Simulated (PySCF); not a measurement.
# C₄H₁₂Si: NMR shieldings, part 1 of 2

Wanted: NMR shieldings for C₄H₁₂Si (`C[Si](C)(C)C`).

Computed with PySCF 2.14.0 and routines of our own; the level stands in each step. Atoms count from 0.

**What is known from experiment.**

Tetramethylsilane, $\mathrm{Si(CH_3)_4}$: measured properties of the free molecule

Gas electron diffraction gives an Si–C bond length of $1.875\ \text{Å}$ [3], a compiled value. The compiled C–H bond dissociation enthalpy, for loss of H to form $\mathrm{(CH_3)_3SiCH_2}$, is $415.1 \pm 4.2\ \mathrm{kJ\,mol^{-1}}$ at $298\ \mathrm{K}$ [1]. Zero-point energy lowers it by some $30$–$40\ \mathrm{kJ\,mol^{-1}}$ relative to a difference of bare electronic energies, far more than the quoted uncertainty.

Photoelectron spectroscopy of the gas places the Si 2p level at a binding energy of $105.8\ \mathrm{eV}$ [4]. The geminal H–H coupling within a methyl group, from $^1\mathrm{H}$ NMR, is $^2J = -14.1\ \mathrm{Hz}$ [5]; it was probably measured in the liquid rather than the gas and, since the protons are equivalent, likely derived from an H–D coupling.

Photoionisation gives an appearance energy of $13.81 \pm 0.02\ \mathrm{eV}$ for $\mathrm{CH_5Si^+}$ formed with $\mathrm{C_2H_4}$ and $\mathrm{CH_3}$, approximately corrected for hot bands [2]. Because this fragmentation requires rearrangement, the figure is best treated as an upper limit to the reaction enthalpy.

Compiled activation energies for hydrogen abstraction come from Arrhenius fits to gas kinetics, and are not barrier heights on the potential surface. They are $7.2\ \mathrm{kcal\,mol^{-1}}$ for attack by $\mathrm{CF_3}$ and $11.4\ \mathrm{kcal\,mol^{-1}}$ for $\mathrm{C_2H_5}$ [6]. The value for $\mathrm{CH_3}$, $11.0\ \mathrm{kcal\,mol^{-1}}$, is an older determination, and others in the same compilation are lower, near $10\ \mathrm{kcal\,mol^{-1}}$ [6]; it is therefore doubtful.

Sources

[1] a printed reference work, on bond dissociation energies of polyatomic molecules
[2] a printed reference work, on ionization and appearance potentials of silicon compounds
[3] a printed reference work, on gas-phase molecular structures of organic and organometallic molecules
[4] a printed reference work, on core-level binding energies from photoelectron spectroscopy
[5] a printed reference work, on proton NMR spin systems and coupling constants
[6] a printed reference work, on gas-phase hydrogen abstraction by radicals from silanes

This is context; the session makes no direct comparison.

## 1. The system as given

17 atoms, charge 0, multiplicity 1; geometry from: GFN2-xTB.

## 2. Optimising the geometry at PBE0-D3(BJ)/def2-SVP

What the job is given:

```
{"job": {"xc": "PBE0", "basis": "def2-SVP", "d3": "d3bj", "grid": 1, "maxiter": 30, "kind": "geom"}, "charge": 0, "multiplicity": 1}
C     -0.406572    -1.213421    -1.419378
Si    -0.001168    -0.000673    -0.001754
C      0.008130     1.785545    -0.675355
C     -1.319794    -0.154927     1.370252
C      1.716091    -0.415535     0.721562
H     -1.379676    -1.003559    -1.853159
H     -0.418731    -2.241638    -1.070248
H      0.327027    -1.147965    -2.217335
H      0.242457     2.501867     0.106393
H     -0.958122     2.057909    -1.089187
H      0.746490     1.907664    -1.462097
H     -2.312057     0.075313     0.994143
H     -1.350945    -1.160472     1.779082
H     -1.116988     0.525824     2.191677
H      1.746276    -1.426357     1.117085
H      2.493128    -0.336762    -0.032799
H      1.977455     0.259220     1.531210
```

Started as:

```sh
OMP_NUM_THREADS=1 python heavy_run.py task.json out
```

This one command runs all jobs of the session in turn.

Output:

```text
step   0  E = -448.66615509  max force = 0.016537
step   1  E = -448.66822750  max force = 0.002525
step   2  E = -448.66854101  max force = 0.001932
step   3  E = -448.66874321  max force = 0.000616
step   4  E = -448.66877809  max force = 0.000321
step   5  E = -448.66888708  max force = 0.001400
step   6  E = -448.66893858  max force = 0.001410
step   7  E = -448.66897269  max force = 0.000587
step   8  E = -448.66897769  max force = 0.000100
optimisation converged
```

Wall time 37 s (1 thread of Intel Xeon 6975P-C, shared host); peak memory 0.61 GiB.

The steps of the relaxation:

| step | energy from step 0 (eV) | largest force component (eV/Å) |
| --- | --- | --- |
| 0 | 0.0000 | 0.8504 |
| 1 | -0.0564 | 0.1298 |
| 2 | -0.0649 | 0.0993 |
| 3 | -0.0704 | 0.0317 |
| 4 | -0.0714 | 0.0165 |
| 5 | -0.0743 | 0.0720 |
| 6 | -0.0757 | 0.0725 |
| 7 | -0.0767 | 0.0302 |
| 8 | -0.0768 | 0.0051 |

Close pairs (by a distance rule), those that changed most:

| bond | before (Å) | after (Å) | change (Å) |
| --- | --- | --- | --- |
| C0–Si1 | 1.909 | 1.884 | -0.025 |
| Si1–C3 | 1.909 | 1.884 | -0.025 |
| Si1–C4 | 1.909 | 1.884 | -0.025 |
| Si1–C2 | 1.909 | 1.884 | -0.025 |
| C4–H14 | 1.086 | 1.102 | +0.016 |
| C2–H10 | 1.086 | 1.102 | +0.016 |
| C4–H15 | 1.086 | 1.102 | +0.016 |
| C0–H5 | 1.086 | 1.102 | +0.016 |

The next job starts from the end point, and lists it.

| at the end point | value |
| --- | --- |
| point group (found at 0.08 Å tolerance) | Td |
| rotational constants (GHz, main isotopes) | 3.080, 3.080, 3.078 |
| dipole moment (D) | 0.00 |

## 3. NMR shieldings: PBE/x2c-SVPall-2c, spin–orbit

What the job is given:

```
{"job": {"xc": "PBE", "basis": "x2c-SVPall-2c", "rel": "so", "kind": "hnmr"}, "charge": 0, "multiplicity": 1}
C     -0.720695    -1.185625    -1.277996
Si     0.005424    -0.005142    -0.001478
C      0.242501     1.694297    -0.780127
C     -1.167984     0.132936     1.466480
C      1.669917    -0.664679     0.585630
H     -1.695155    -0.825094    -1.644758
H     -0.874446    -2.188948    -0.849403
H     -0.052791    -1.290705    -2.147922
H      0.673473     2.406005    -0.057824
H     -0.716206     2.109559    -1.129852
H      0.921844     1.643141    -1.646099
H     -2.151104     0.521409     1.155961
H     -1.328824    -0.848747     1.940172
H     -0.765830     0.813583     2.234028
H      1.561914    -1.658031     1.050107
H      2.377355    -0.762619    -0.253385
H      2.124256     0.006798     1.331660
```

Method: PBE/x2c-SVPall-2c GIAO NMR shielding, X2C with spin-orbit coupling, screened-nuclear two-electron part, Gaussian nuclei, gas phase.

Output:

```text
spin-free SCF
coarse grid: 13408 points
cycle   1  E = -449.0030064596  dE = -6.534e-02  |g| = 7.718e-01  |ddm| = 3.829e+00
cycle   2  E = -448.7909606052  dE =  2.120e-01  |g| = 1.147e+00  |ddm| = 2.065e+00
cycle   3  E = -449.1682381325  dE = -3.773e-01  |g| = 3.047e-02  |ddm| = 1.297e+00
cycle   4  E = -449.1683999085  dE = -1.618e-04  |g| = 2.249e-02  |ddm| = 7.440e-02
cycle   5  E = -449.1685472623  dE = -1.474e-04  |g| = 1.097e-03  |ddm| = 3.060e-02
cycle   6  E = -449.1685473771  dE = -1.148e-07  |g| = 2.685e-04  |ddm| = 1.083e-03
final grid: 121224 points
cycle   7  E = -449.2511302447  dE = -1.288e-05  |g| = 1.392e-02  |ddm| = 3.112e-02
cycle   8  E = -449.2510617252  dE =  6.852e-05  |g| = 2.118e-02  |ddm| = 3.344e-02
cycle   9  E = -449.2511816253  dE = -1.199e-04  |g| = 2.551e-04  |ddm| = 2.062e-02
cycle  10  E = -449.2511816401  dE = -1.482e-08  |g| = 8.393e-05  |ddm| = 4.371e-04
cycle  11  E = -449.2511816422  dE = -2.075e-09  |g| = 1.083e-05  |ddm| = 1.245e-04
converged SCF energy = -449.2511816422
two-component SCF
cycle   1  E = -449.2510697771  dE = -4.493e+02  |FDS-SDF| = 4.677e-02
cycle   2  E = -449.2512133122  dE = -1.435e-04  |FDS-SDF| = 2.858e-05
cycle   3  E = -449.2512133122  dE =  1.864e-11  |FDS-SDF| = 2.080e-05
converged, E = -449.2512133122

Field gradients (au) and densities at the nuclei (bohr^-3)
atom        Vxx        Vyy        Vzz        centre      nuclear mean
  0 C      0.0542     0.0543    -0.1085        113.824        113.824
  1 Si     0.0000     0.0002    -0.0003       1645.326       1645.314
  2 C      0.0542     0.0542    -0.1084        113.824        113.824
  3 C      0.0542     0.0542    -0.1084        113.824        113.824
  4 C      0.0542     0.0543    -0.1085        113.824        113.824
  5 H     -0.1478    -0.1557     0.3034          0.361          0.361
  6 H     -0.1478    -0.1557     0.3035          0.361          0.361
  7 H     -0.1478    -0.1557     0.3036          0.361          0.361
  8 H     -0.1478    -0.1557     0.3035          0.361          0.361
  9 H     -0.1478    -0.1558     0.3036          0.361          0.361
 10 H     -0.1478    -0.1557     0.3035          0.361          0.361
 11 H     -0.1479    -0.1558     0.3036          0.361          0.361
 12 H     -0.1478    -0.1557     0.3035          0.361          0.361
 13 H     -0.1477    -0.1556     0.3034          0.361          0.361
 14 H     -0.1477    -0.1556     0.3034          0.361          0.361
 15 H     -0.1478    -0.1557     0.3035          0.361          0.361
 16 H     -0.1479    -0.1558     0.3036          0.361          0.361

Core orbital energies (eV)
atom   shell        mean    spread
  1 Si 1s        -1781.421   0.000
  1 Si 2s         -136.987   0.000
  1 Si 2p1/2       -93.508   0.000
  1 Si 2p3/2       -92.896   0.000

Shielding tensors (ppm)
atom      isotropic    diamagn.    paramagn.     s11        s22        s33       span
  0 C       189.81      247.30      -57.49     187.18     187.33     194.91       7.73
  1 Si      326.91      877.10     -550.20     326.80     326.89     327.03       0.23
  2 C       189.82      247.30      -57.48     187.23     187.32     194.91       7.68
  3 C       189.83      247.31      -57.48     187.21     187.35     194.93       7.72
  4 C       189.79      247.30      -57.51     187.18     187.29     194.91       7.73
  5 H        31.22       30.63        0.58      27.45      28.69      37.51      10.06
  6 H        31.22       30.63        0.59      27.45      28.70      37.51      10.06
  7 H        31.22       30.63        0.59      27.45      28.70      37.51      10.06
  8 H        31.22       30.64        0.58      27.45      28.70      37.51      10.06
  9 H        31.22       30.64        0.58      27.45      28.69      37.52      10.07
 10 H        31.22       30.63        0.59      27.45      28.70      37.50      10.06
 11 H        31.22       30.64        0.58      27.45      28.69      37.52      10.07
 12 H        31.22       30.64        0.59      27.45      28.70      37.51      10.06
 13 H        31.22       30.64        0.58      27.45      28.70      37.50      10.06
 14 H        31.22       30.63        0.59      27.45      28.70      37.50      10.05
 15 H        31.22       30.62        0.60      27.45      28.70      37.51      10.06
 16 H        31.22       30.63        0.59      27.45      28.69      37.52      10.07
```

It took 14 s on 1 thread of Intel Xeon 6975P-C, shared host; peak memory 1.1 GiB.

From this job:

| quantity | value |
| --- | --- |
| energy from spin-orbit coupling | 0.0000 Eh |

## 4. NMR shieldings: PBE/x2c-SVPall-2c, spin-free

Settings changed since step 3:

```diff
@@ -1,2 +1,2 @@
-{"job": {"xc": "PBE", "basis": "x2c-SVPall-2c", "rel": "so", "kind": "hnmr"}, "charge": 0, "multiplicity": 1}
+{"job": {"xc": "PBE", "basis": "x2c-SVPall-2c", "rel": "sf", "kind": "hnmr"}, "charge": 0, "multiplicity": 1}
 C     -0.720695    -1.185625    -1.277996
```

Level: PBE/x2c-SVPall-2c GIAO NMR shielding, spin-free X2C, Gaussian nuclei, gas phase.

Output:

```text
spin-free SCF
coarse grid: 13408 points
cycle   1  E = -449.0030064596  dE = -6.534e-02  |g| = 7.718e-01  |ddm| = 3.829e+00
cycle   2  E = -448.7909606052  dE =  2.120e-01  |g| = 1.147e+00  |ddm| = 2.065e+00
cycle   3  E = -449.1682381325  dE = -3.773e-01  |g| = 3.047e-02  |ddm| = 1.297e+00
cycle   4  E = -449.1683999085  dE = -1.618e-04  |g| = 2.249e-02  |ddm| = 7.440e-02
cycle   5  E = -449.1685472623  dE = -1.474e-04  |g| = 1.097e-03  |ddm| = 3.060e-02
cycle   6  E = -449.1685473771  dE = -1.148e-07  |g| = 2.685e-04  |ddm| = 1.083e-03
final grid: 121224 points
cycle   7  E = -449.2511302447  dE = -1.288e-05  |g| = 1.392e-02  |ddm| = 3.112e-02
cycle   8  E = -449.2510617252  dE =  6.852e-05  |g| = 2.118e-02  |ddm| = 3.344e-02
cycle   9  E = -449.2511816253  dE = -1.199e-04  |g| = 2.551e-04  |ddm| = 2.062e-02
cycle  10  E = -449.2511816401  dE = -1.482e-08  |g| = 8.393e-05  |ddm| = 4.371e-04
cycle  11  E = -449.2511816422  dE = -2.075e-09  |g| = 1.083e-05  |ddm| = 1.245e-04
converged SCF energy = -449.2511816422
check of the scalar solution
cycle   1  E = -449.2511816421  dE = -4.493e+02  |FDS-SDF| = 1.083e-05
cycle   2  E = -449.2511816421  dE =  1.648e-11  |FDS-SDF| = 1.359e-05
converged, E = -449.2511816421

Field gradients (au) and densities at the nuclei (bohr^-3)
atom        Vxx        Vyy        Vzz        centre      nuclear mean
  0 C      0.0542     0.0543    -0.1085        113.824        113.824
  1 Si     0.0000     0.0002    -0.0003       1645.327       1645.315
  2 C      0.0542     0.0542    -0.1084        113.824        113.824
  3 C      0.0542     0.0542    -0.1084        113.824        113.824
  4 C      0.0542     0.0543    -0.1085        113.824        113.824
  5 H     -0.1478    -0.1557     0.3034          0.361          0.361
  6 H     -0.1478    -0.1557     0.3035          0.361          0.361
  7 H     -0.1478    -0.1557     0.3036          0.361          0.361
  8 H     -0.1478    -0.1557     0.3035          0.361          0.361
  9 H     -0.1478    -0.1558     0.3036          0.361          0.361
 10 H     -0.1478    -0.1557     0.3035          0.361          0.361
 11 H     -0.1479    -0.1558     0.3036          0.361          0.361
 12 H     -0.1478    -0.1557     0.3035          0.361          0.361
 13 H     -0.1477    -0.1556     0.3034          0.361          0.361
 14 H     -0.1477    -0.1556     0.3034          0.361          0.361
 15 H     -0.1478    -0.1557     0.3035          0.361          0.361
 16 H     -0.1479    -0.1558     0.3036          0.361          0.361

Core orbital energies (eV)
atom   shell        mean    spread
  1 Si 1s        -1781.420   0.000
  1 Si 2s         -136.986   0.000
  1 Si 2p          -93.099   0.000

Shielding tensors (ppm)
atom      isotropic    diamagn.    paramagn.     s11        s22        s33       span
  0 C       189.76      247.79      -58.03     187.05     187.20     195.03       7.97
  1 Si      335.92      887.44     -551.52     335.81     335.90     336.05       0.23
  2 C       189.78      247.79      -58.01     187.11     187.19     195.03       7.92
  3 C       189.78      247.80      -58.02     187.08     187.22     195.04       7.96
  4 C       189.75      247.79      -58.04     187.05     187.16     195.02       7.97
  5 H        31.22       30.63        0.58      27.45      28.68      37.51      10.06
  6 H        31.22       30.63        0.59      27.46      28.69      37.51      10.06
  7 H        31.22       30.63        0.59      27.46      28.69      37.52      10.06
  8 H        31.22       30.63        0.58      27.45      28.69      37.51      10.06
  9 H        31.22       30.64        0.58      27.45      28.69      37.52      10.07
 10 H        31.22       30.63        0.59      27.45      28.69      37.51      10.05
 11 H        31.22       30.64        0.58      27.45      28.68      37.52      10.07
 12 H        31.22       30.63        0.59      27.45      28.69      37.52      10.06
 13 H        31.22       30.63        0.58      27.45      28.69      37.51      10.06
 14 H        31.22       30.62        0.59      27.46      28.69      37.50      10.05
 15 H        31.22       30.62        0.60      27.46      28.69      37.51      10.06
 16 H        31.22       30.63        0.59      27.46      28.69      37.52      10.07
```

Wall time 8.8 s (1 thread of Intel Xeon 6975P-C, shared host); peak memory 0.99 GiB.

## 5. NMR shieldings: PBE/x2c-SVPall-2c in water, spin–orbit

Settings changed since step 4:

```diff
@@ -1,2 +1,2 @@
-{"job": {"xc": "PBE", "basis": "x2c-SVPall-2c", "rel": "sf", "kind": "hnmr"}, "charge": 0, "multiplicity": 1}
+{"job": {"xc": "PBE", "basis": "x2c-SVPall-2c", "rel": "so", "solvent": "water", "kind": "hnmr"}, "charge": 0, "multiplicity": 1}
 C     -0.720695    -1.185625    -1.277996
```

Method: PBE/x2c-SVPall-2c GIAO NMR shielding, X2C with spin-orbit coupling, screened-nuclear two-electron part, Gaussian nuclei, IEF-PCM water.

Output:

```text
spin-free SCF
coarse grid: 13408 points
cycle   1  E = -449.0076400733  dE = -6.948e-02  |g| = 7.652e-01  |ddm| = 3.829e+00
cycle   2  E = -448.8152338455  dE =  1.924e-01  |g| = 1.113e+00  |ddm| = 1.976e+00
cycle   3  E = -449.1697868136  dE = -3.546e-01  |g| = 1.959e-02  |ddm| = 1.222e+00
cycle   4  E = -449.1698528000  dE = -6.599e-05  |g| = 1.458e-02  |ddm| = 4.718e-02
cycle   5  E = -449.1699171674  dE = -6.437e-05  |g| = 8.834e-04  |ddm| = 2.051e-02
cycle   6  E = -449.1699172130  dE = -4.566e-08  |g| = 2.286e-04  |ddm| = 7.559e-04
final grid: 121224 points
cycle   7  E = -449.2524863934  dE = -1.403e-05  |g| = 1.381e-02  |ddm| = 3.107e-02
cycle   8  E = -449.2524233044  dE =  6.309e-05  |g| = 2.066e-02  |ddm| = 3.245e-02
cycle   9  E = -449.2525369717  dE = -1.137e-04  |g| = 1.226e-04  |ddm| = 1.977e-02
cycle  10  E = -449.2525369748  dE = -3.099e-09  |g| = 4.289e-05  |ddm| = 1.868e-04
converged SCF energy = -449.2525369748
two-component SCF
cycle   1  E = -449.2524251106  dE = -4.493e+02  |FDS-SDF| = 4.677e-02
cycle   2  E = -449.2525686424  dE = -1.435e-04  |FDS-SDF| = 6.667e-05
cycle   3  E = -449.2525686419  dE =  4.617e-10  |FDS-SDF| = 7.194e-05
converged, E = -449.2525686419

Field gradients (au) and densities at the nuclei (bohr^-3)
atom        Vxx        Vyy        Vzz        centre      nuclear mean
  0 C      0.0530     0.0532    -0.1062        113.823        113.823
  1 Si    -0.0000    -0.0002     0.0002       1645.323       1645.310
  2 C      0.0530     0.0531    -0.1061        113.823        113.823
  3 C      0.0530     0.0530    -0.1060        113.823        113.823
  4 C      0.0531     0.0532    -0.1063        113.823        113.823
  5 H     -0.1477    -0.1556     0.3034          0.361          0.361
  6 H     -0.1478    -0.1557     0.3034          0.361          0.361
  7 H     -0.1478    -0.1557     0.3035          0.361          0.361
  8 H     -0.1478    -0.1557     0.3034          0.361          0.361
  9 H     -0.1478    -0.1557     0.3035          0.361          0.361
 10 H     -0.1478    -0.1556     0.3034          0.361          0.361
 11 H     -0.1478    -0.1557     0.3036          0.361          0.361
 12 H     -0.1478    -0.1557     0.3035          0.361          0.361
 13 H     -0.1477    -0.1556     0.3033          0.361          0.361
 14 H     -0.1477    -0.1556     0.3033          0.361          0.361
 15 H     -0.1478    -0.1557     0.3034          0.361          0.361
 16 H     -0.1478    -0.1557     0.3036          0.361          0.361

Core orbital energies (eV)
atom   shell        mean    spread
  1 Si 1s        -1781.326   0.000
  1 Si 2s         -136.889   0.000
  1 Si 2p1/2       -93.410   0.000
  1 Si 2p3/2       -92.799   0.000

Shielding tensors (ppm)
atom      isotropic    diamagn.    paramagn.     s11        s22        s33       span
  0 C       190.73      247.64      -56.90     188.07     188.21     195.92       7.85
  1 Si      326.79      877.13     -550.34     326.68     326.77     326.92       0.24
  2 C       190.76      247.64      -56.88     188.13     188.21     195.93       7.80
  3 C       190.75      247.64      -56.89     188.10     188.23     195.93       7.83
  4 C       190.72      247.63      -56.92     188.07     188.18     195.91       7.84
  5 H        31.19       30.66        0.54      27.38      28.66      37.54      10.17
  6 H        31.20       30.65        0.55      27.38      28.67      37.54      10.16
  7 H        31.20       30.65        0.55      27.38      28.67      37.55      10.17
  8 H        31.20       30.66        0.54      27.37      28.67      37.54      10.17
  9 H        31.20       30.66        0.54      27.38      28.66      37.55      10.17
 10 H        31.20       30.65        0.54      27.38      28.67      37.54      10.16
 11 H        31.20       30.66        0.53      27.38      28.66      37.55      10.17
 12 H        31.20       30.66        0.54      27.38      28.67      37.55      10.17
 13 H        31.19       30.66        0.54      27.38      28.67      37.54      10.16
 14 H        31.20       30.65        0.55      27.38      28.67      37.53      10.15
 15 H        31.20       30.65        0.55      27.38      28.67      37.54      10.16
 16 H        31.20       30.65        0.55      27.38      28.66      37.55      10.17
```

Wall time 15 s (1 thread of Intel Xeon 6975P-C, shared host); peak memory 1.1 GiB.

Key values:

| quantity | value |
| --- | --- |
| energy from spin-orbit coupling | 0.0000 Eh |

(Continued in part 2 of 2.)
